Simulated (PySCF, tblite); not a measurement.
**C₅H₁₁B₂F: geometry, infrared bands and NMR shifts**

Wanted: the infrared bands and NMR shifts of C₅H₁₁B₂F (`C/C=C(/C)BCBF`), by calculation.

Computed with tblite 0.8.0 and PySCF 2.14.0, with density-fitted response routines of our own, on a single molecule in the gas phase. Atoms are numbered from 0 throughout.

## 1. Starting geometry

19 atoms, charge 0, multiplicity 1; geometry from: force field or distance geometry start.

Bonds of the start (Å): C0–C1 1.51, C1–C2 1.37, C2–C3 1.52, C2–B4 1.59, B4–C5 1.59, C5–B6 1.59, B6–F7 1.45, C0–H8 1.11, C0–H9 1.12, C0–H10 1.10, C1–H11 1.08, C3–H12 1.11, C3–H13 1.11, C3–H14 1.10, B4–H15 1.18, C5–H16 1.11, C5–H17 1.12, B6–H18 1.18.

## 2. Geometry optimisation with GFN2-xTB

What the job is given:

```
{"job": {"kind": "relax", "xc": "GFN2-xTB", "basis": "xTB"}, "charge": 0, "multiplicity": 1}
C     -2.263000    -1.617600    -0.358300
C     -1.841200    -0.184700    -0.564500
C     -0.657300     0.313800    -0.099600
C     -0.333900     1.768400    -0.396800
B      0.399500    -0.579900     0.675400
C      1.823500    -0.029600     1.117400
B      2.772200     0.184400    -0.145600
F      3.321300     1.493000    -0.425900
H     -3.262000    -1.772400    -0.823000
H     -2.356000    -1.844200     0.730600
H     -1.549900    -2.307500    -0.838900
H     -2.524400     0.453300    -1.097500
H     -1.238500     2.343900    -0.671500
H      0.096000     2.246000     0.511700
H      0.401700     1.824200    -1.213400
H      0.140600    -1.697400     0.952800
H      1.714700     0.925700     1.681700
H      2.302900    -0.779700     1.790400
H      3.043900    -0.730500    -0.832400
```

Run with:

```console
OMP_NUM_THREADS=1 python probes_run.py task.json out
```

This one command runs all jobs of the session in turn.

The program printed:

```text
step      E/eV     max force
  0    -639.65970    3.222
  1    -639.90601    1.859
  2    -639.96787    2.295
  3    -640.01607    0.561
  4    -640.03448    0.264
  5    -640.04392    0.235
  6    -640.04725    0.204
  7    -640.05157    0.108
  8    -640.05367    0.114
  9    -640.05544    0.107
 10    -640.05668    0.086
 11    -640.05813    0.101
 12    -640.05967    0.112
 13    -640.06134    0.116
 14    -640.06286    0.094
 15    -640.06424    0.079
 16    -640.06563    0.099
 17    -640.06705    0.128
 18    -640.06834    0.104
 19    -640.06958    0.090
 20    -640.07107    0.089
 21    -640.07312    0.145
 22    -640.07573    0.189
 23    -640.07843    0.158
 24    -640.08091    0.124
 25    -640.08351    0.163
 26    -640.08649    0.184
 27    -640.08947    0.157
 28    -640.09202    0.121
 29    -640.09412    0.107
 30    -640.09591    0.091
 31    -640.09728    0.098
 32    -640.09765    0.135
 33    -640.09853    0.071
 34    -640.09894    0.060
 35    -640.10027    0.084
 36    -640.10142    0.090
 37    -640.10346    0.111
 38    -640.10526    0.098
 39    -640.10708    0.078
 40    -640.10870    0.093
 41    -640.11072    0.116
 42    -640.11296    0.123
 43    -640.11502    0.095
 44    -640.11631    0.134
 45    -640.11752    0.097
 46    -640.11868    0.091
 47    -640.12133    0.117
 48    -640.12259    0.093
 49    -640.12450    0.089
 50    -640.12541    0.073
 51    -640.12611    0.058
 52    -640.12675    0.057
 53    -640.12727    0.054
 54    -640.12778    0.053
 55    -640.12820    0.050
 56    -640.12896    0.047
 57    -640.12963    0.048
 58    -640.13019    0.054
 59    -640.13065    0.058
 60    -640.13118    0.053
 61    -640.13179    0.076
 62    -640.13233    0.074
 63    -640.13269    0.045
 64    -640.13297    0.045
 65    -640.13327    0.039
 66    -640.13358    0.041
 67    -640.13385    0.040
 68    -640.13407    0.038
 69    -640.13430    0.033
 70    -640.13458    0.042
 71    -640.13489    0.043
 72    -640.13522    0.052
 73    -640.13557    0.055
 74    -640.13594    0.042
 75    -640.13629    0.045
 76    -640.13658    0.040
 77    -640.13681    0.044
 78    -640.13705    0.041
 79    -640.13732    0.042
 80    -640.13763    0.044
 81    -640.13794    0.036
 82    -640.13818    0.035
 83    -640.13838    0.038
 84    -640.13853    0.027
 85    -640.13866    0.022
 86    -640.13875    0.023
 87    -640.13883    0.023
 88    -640.13892    0.023
 89    -640.13902    0.024
 90    -640.13914    0.025
 91    -640.13926    0.026
 92    -640.13940    0.029
 93    -640.13958    0.035
 94    -640.13983    0.036
 95    -640.14017    0.042
 96    -640.14062    0.049
 97    -640.14121    0.056
 98    -640.14208    0.088
 99    -640.14181    0.177
100    -640.14382    0.076
101    -640.14479    0.059
102    -640.14547    0.182
103    -640.14676    0.062
104    -640.14735    0.058
105    -640.14854    0.270
106    -640.15047    0.071
107    -640.15137    0.068
108    -640.15371    0.214
109    -640.15490    0.061
110    -640.15558    0.066
111    -640.15691    0.220
112    -640.15816    0.060
113    -640.15894    0.058
114    -640.16058    0.116
115    -640.16135    0.057
116    -640.16184    0.059
117    -640.16274    0.055
118    -640.16295    0.043
119    -640.16312    0.035
120    -640.16335    0.033
121    -640.16359    0.051
122    -640.16395    0.062
123    -640.16426    0.042
124    -640.16450    0.045
125    -640.16469    0.045
126    -640.16487    0.030
127    -640.16508    0.030
128    -640.16523    0.026
129    -640.16530    0.024
130    -640.16537    0.017
131    -640.16543    0.016
132    -640.16547    0.017
133    -640.16551    0.017
134    -640.16554    0.013
135    -640.16557    0.010
```

Step by step: (not every step is listed)

| step | energy from step 0 (eV) | largest force (eV/Å) |
| --- | --- | --- |
| 0 | 0.0000 | 3.2216 |
| 1 | -0.2463 | 1.8594 |
| 2 | -0.3082 | 2.2947 |
| 3 | -0.3564 | 0.5607 |
| 4 | -0.3748 | 0.2636 |
| 5 | -0.3842 | 0.2350 |
| 6 | -0.3875 | 0.2041 |
| 7 | -0.3919 | 0.1076 |
| 8 | -0.3940 | 0.1139 |
| 20 | -0.4114 | 0.0892 |
| 32 | -0.4380 | 0.1351 |
| 44 | -0.4566 | 0.1337 |
| 56 | -0.4693 | 0.0471 |
| 68 | -0.4744 | 0.0376 |
| 80 | -0.4779 | 0.0443 |
| 92 | -0.4797 | 0.0289 |
| 104 | -0.4876 | 0.0582 |
| 116 | -0.5021 | 0.0593 |
| 128 | -0.5055 | 0.0256 |
| 130 | -0.5057 | 0.0167 |
| 131 | -0.5057 | 0.0164 |
| 132 | -0.5058 | 0.0175 |
| 133 | -0.5058 | 0.0166 |
| 134 | -0.5058 | 0.0132 |
| 135 | -0.5059 | 0.0102 |

Close pairs (by a distance rule), those that changed most:

| bond | before (Å) | after (Å) | change (Å) |
| --- | --- | --- | --- |
| B6–F7 | 1.447 | 1.322 | -0.125 |
| C2–B4 | 1.586 | 1.550 | -0.036 |
| C5–H17 | 1.116 | 1.089 | -0.027 |
| C5–H16 | 1.115 | 1.088 | -0.027 |
| C5–B6 | 1.594 | 1.568 | -0.026 |
| C0–H9 | 1.116 | 1.091 | -0.025 |
| C3–H13 | 1.113 | 1.090 | -0.023 |
| C0–H8 | 1.113 | 1.090 | -0.023 |

The end geometry stands in the next job.

## 3. Infrared spectrum with GFN2-xTB

What the job is given:

```
{"job": {"kind": "ir", "xc": "GFN2-xTB", "basis": "xTB"}, "charge": 0, "multiplicity": 1}
C     -2.382367    -1.566167    -0.277256
C     -1.862475    -0.176435    -0.397446
C     -0.628357     0.273961    -0.114147
C     -0.374951     1.754666    -0.274062
B      0.542022    -0.619475     0.369576
C      1.848870     0.010403     1.009556
B      2.926611     0.111716    -0.124863
F      2.994130     1.207808    -0.860702
H     -2.846529    -1.866638    -1.216694
H     -3.154727    -1.601698     0.492077
H     -1.603170    -2.273848    -0.019135
H     -2.614991     0.532145    -0.735256
H     -1.213866     2.252962    -0.756348
H     -0.222948     2.216015     0.701296
H      0.520242     1.927419    -0.866613
H      0.514608    -1.784662     0.246755
H      1.648540     0.995630     1.426144
H      2.211142    -0.647224     1.798135
H      3.688410    -0.737328    -0.408479
```

The program printed:

```text
mode    cm-1     km/mol
  1      24.8      0.27
  2      68.3      0.93
  3      84.2      2.22
  4     126.6      0.17
  5     158.7      1.09
  6     169.4      0.33
  7     227.6      0.52
  8     239.6      0.94
  9     300.4      0.18
 10     356.9      1.06
 11     390.1     11.44
 12     441.5      2.00
 13     509.1      3.70
 14     680.9      2.88
 15     723.7     33.26
 16     748.2     74.03
 17     829.1     13.54
 18     838.3     22.47
 19     929.0     15.30
 20     954.4     65.62
 21     990.9      7.60
 22    1019.0      5.64
 23    1030.9    228.34
 24    1037.0      7.61
 25    1046.4     35.92
 26    1060.2     97.93
 27    1093.4    179.81
 28    1126.9     89.04
 29    1143.6     62.65
 30    1222.0    122.21
 31    1265.3    373.69
 32    1345.6     22.99
 33    1395.4      4.80
 34    1404.4      4.78
 35    1460.9      3.69
 36    1469.2      6.50
 37    1475.7     13.32
 38    1489.9      3.57
 39    1498.9      6.46
 40    1649.5    118.98
 41    2598.9    148.21
 42    2622.1    158.08
 43    2987.8     23.00
 44    2993.5     39.38
 45    3001.4     45.02
 46    3002.1      8.44
 47    3007.4     40.39
 48    3013.8     35.40
 49    3022.6     53.23
 50    3042.7     13.50
 51    3085.5     25.00
```

The strongest bands and the atoms that carry them (share of the mass-weighted mode):

| cm⁻¹ | km/mol | atoms |
| --- | --- | --- |
| 1031 | 228.3 | H17 15 %, C5 13 %, H12 13 % |
| 1060 | 97.9 | H18 24 %, H16 16 %, B6 15 % |
| 1093 | 179.8 | H16 46 %, H17 20 %, C5 11 % |
| 1222 | 122.2 | C2 30 %, H11 19 %, B4 19 % |
| 1265 | 373.7 | B6 65 %, F7 18 % |
| 1650 | 119.0 | C1 49 %, C2 43 % |
| 2599 | 148.2 | H18 91 % |
| 2622 | 158.1 | H15 90 % |

## 4. Shielding tensors: PBE0/pcSseg-1

Same as in step 3 but for these lines:

```diff
@@ -1,2 +1,2 @@
-{"job": {"kind": "ir", "xc": "GFN2-xTB", "basis": "xTB"}, "charge": 0, "multiplicity": 1}
+{"job": {"kind": "nmr", "xc": "PBE0", "basis": "pcSseg-1"}, "charge": 0, "multiplicity": 1}
 C     -2.382367    -1.566167    -0.277256
```

Level: GIAO PBE0/pcSseg-1 NMR shielding, non-relativistic, gas phase.

The program printed:

```text
coarse grid: 15512 points
cycle   1  E = -346.1521952954  dE =  6.790e-01  |g| = 6.016e-01  |ddm| = 3.705e+00
cycle   2  E = -346.1179955868  dE =  3.420e-02  |g| = 7.709e-01  |ddm| = 1.081e+00
cycle   3  E = -346.2311048589  dE = -1.131e-01  |g| = 9.824e-02  |ddm| = 6.428e-01
cycle   4  E = -346.2328391041  dE = -1.734e-03  |g| = 3.541e-02  |ddm| = 9.174e-02
cycle   5  E = -346.2331105508  dE = -2.714e-04  |g| = 1.279e-02  |ddm| = 3.503e-02
cycle   6  E = -346.2331485791  dE = -3.803e-05  |g| = 3.800e-03  |ddm| = 1.264e-02
cycle   7  E = -346.2331518608  dE = -3.282e-06  |g| = 4.590e-04  |ddm| = 3.792e-03
final grid: 149152 points
cycle   8  E = -346.2825623525  dE = -6.781e-05  |g| = 8.851e-03  |ddm| = 3.480e-02
cycle   9  E = -346.2825596682  dE =  2.684e-06  |g| = 9.462e-03  |ddm| = 1.637e-02
cycle  10  E = -346.2825829517  dE = -2.328e-05  |g| = 4.164e-04  |ddm| = 8.444e-03
cycle  11  E = -346.2825829889  dE = -3.724e-08  |g| = 2.066e-04  |ddm| = 6.088e-04
cycle  12  E = -346.2825829988  dE = -9.901e-09  |g| = 7.987e-05  |ddm| = 2.413e-04
cycle  13  E = -346.2825830003  dE = -1.463e-09  |g| = 2.867e-05  |ddm| = 8.675e-05
cycle  14  E = -346.2825830005  dE = -2.011e-10  |g| = 5.269e-06  |ddm| = 2.566e-05
converged SCF energy = -346.2825830005

GIAO shielding tensors (ppm)
atom      isotropic    diamagn.    paramagn.     s11        s22        s33       span
  0 C      165.580     249.217     -83.637    146.260    166.219    184.260     38.000
  1 C       23.705     256.081    -232.376    -87.609     24.363    134.361    221.970
  2 C       36.162     260.601    -224.439    -77.598     15.099    170.986    248.583
  3 C      159.097     249.706     -90.609    141.175    155.703    180.415     39.240
  4 B       31.810     193.881    -162.071    -32.956      2.792    125.592    158.548
  5 C      143.825     260.415    -116.590     76.441    157.291    197.742    121.301
  6 B       45.263     188.194    -142.931    -19.368     67.518     87.640    107.008
  7 F      167.489     469.007    -301.517    -17.954     44.534    475.888    493.843
  8 H       29.898      28.342       1.555     26.214     27.639     35.841      9.627
  9 H       29.864      28.339       1.525     26.304     27.614     35.673      9.368
 10 H       28.845      31.780      -2.935     24.244     29.023     33.269      9.025
 11 H       24.677      33.422      -8.744     21.558     22.858     29.615      8.057
 12 H       30.024      31.796      -1.771     26.388     29.423     34.263      7.875
 13 H       29.231      31.646      -2.415     25.931     28.111     33.650      7.719
 14 H       29.216      32.163      -2.947     24.365     28.740     34.544     10.179
 15 H       24.094      33.369      -9.275     18.193     25.015     29.074     10.881
 16 H       29.262      34.429      -5.167     26.197     29.942     31.646      5.448
 17 H       29.136      30.855      -1.719     26.529     28.164     32.715      6.186
 18 H       26.054      28.127      -2.073     24.489     24.649     29.023      4.534
```

Wall time 55 s (1 thread of Arm Neoverse N1, shared host); peak memory 0.85 GiB.

The references, computed at this level on geometries of the same kind, shield at (ppm): 1H TMS 31.72, 13C TMS 186.9, 19F CFCl3 170.9, 11B BF3·OEt2 100.1. Their shielding less the atom's gives the shift. The references are single molecules in the gas phase, so shifts against H2O, NH3, PH3, H3PO4 or CFCl3 are not on the usual liquid scales and can be off by tens of ppm. Atoms listed in one row are averaged.

| atoms | environment | σ (ppm) | δ (ppm) | δ scaled to CDCl3 |
| --- | --- | --- | --- | --- |
| C1 | alkene CH | 23.7 | 163.2 | 157.4 |
| C2 | fully substituted alkene carbon | 36.2 | 150.8 | 145.2 |
| C5 | sp3 CH2 bonded to 2 B | 143.8 | 43.1 | 40.2 |
| C3 | allylic methyl carbon | 159.1 | 27.8 | 25.2 |
| C0 | allylic methyl carbon | 165.6 | 21.3 | 18.9 |
| H15 | hydrogen on a boron bonded to 2 C | 24.09 | 7.62 | – |
| H11 | hydrogen on an alkene CH | 24.68 | 7.04 | 6.74 |
| H18 | hydrogen on a boron bonded to C, F | 26.05 | 5.66 | – |
| H16, H17 | hydrogen on an sp3 CH2 bonded to 2 B | 29.20 | 2.52 | 2.48 |
| H12, H13, H14 | hydrogen on an allylic methyl carbon | 29.49 | 2.23 | 2.20 |
| H8, H9, H10 | hydrogen on an allylic methyl carbon | 29.54 | 2.18 | 2.16 |
| B4 | boron bonded to 2 C, H | 31.8 | 68.3 | – |
| B6 | boron bonded to C, F, H | 45.3 | 54.8 | – |
| F7 | fluorine bonded to B | 167.5 | 3.5 | – |

The scaled column applies a straight-line fit of computed shieldings to shifts measured in CDCl3, and one for carbons that bear F (root-mean-square error 0.16 ppm for H, 1.9 ppm for C).

Charges from the same density, by scheme (e):

| atoms | Mulliken | IAO | Hirshfeld | ESP fit |
| --- | --- | --- | --- | --- |
| C0 | -0.22 | -0.43 | -0.12 | -0.62 |
| C1 | -0.16 | -0.07 | 0.00 | 0.03 |
| C2 | -0.46 | -0.13 | -0.07 | -0.09 |
| C3 | -0.20 | -0.41 | -0.12 | -0.57 |
| B4 | 0.38 | 0.14 | 0.15 | 0.46 |
| C5 | -0.65 | -0.57 | -0.22 | -0.68 |
| B6 | 0.49 | 0.43 | 0.24 | 0.60 |
| F7 | -0.29 | -0.30 | -0.12 | -0.29 |

Mayer bond orders: C0–C1 1.09, C1–C2 1.82, C2–C3 1.06, C2–B4 1.01, B4–C5 0.99, C5–B6 0.99, B6–F7 1.12.

## 5. What came out

```
                                                              quantity                                   value
                             strongest single infrared mode (GFN2-xTB)                   1265 cm⁻¹, 374 km/mol
                                          zero-point energy (GFN2-xTB)                           94.9 kcal/mol
                                13C shifts against TMS (PBE0/pcSseg-1)      163.2, 150.8, 43.1, 27.8, 21.3 ppm
1H shifts against TMS (PBE0/pcSseg-1, means over atoms taken as alike)  7.62, 7.04, 5.66, 2.52, 2.23, 2.18 ppm
                           11B shifts against BF3·OEt2 (PBE0/pcSseg-1)                          68.3, 54.8 ppm
                              19F shifts against CFCl3 (PBE0/pcSseg-1)                                 3.5 ppm
```

What this shows: Over 135 steps the energy fell by 0.506 eV; of the close pairs, B6–F7 changed most, 1.447 to 1.322 Å. All 51 modes are real, so the xTB geometry is a minimum. The strongest single mode, at 1265 cm⁻¹, moves mainly B6. Unscaled tight-binding wavenumbers are off by several per cent, some by more. Its intensities can rank the bands wrongly. At PBE0/pcSseg-1: Shielding is most anisotropic at F7 (span 494 ppm, paramagnetic term -302 ppm).
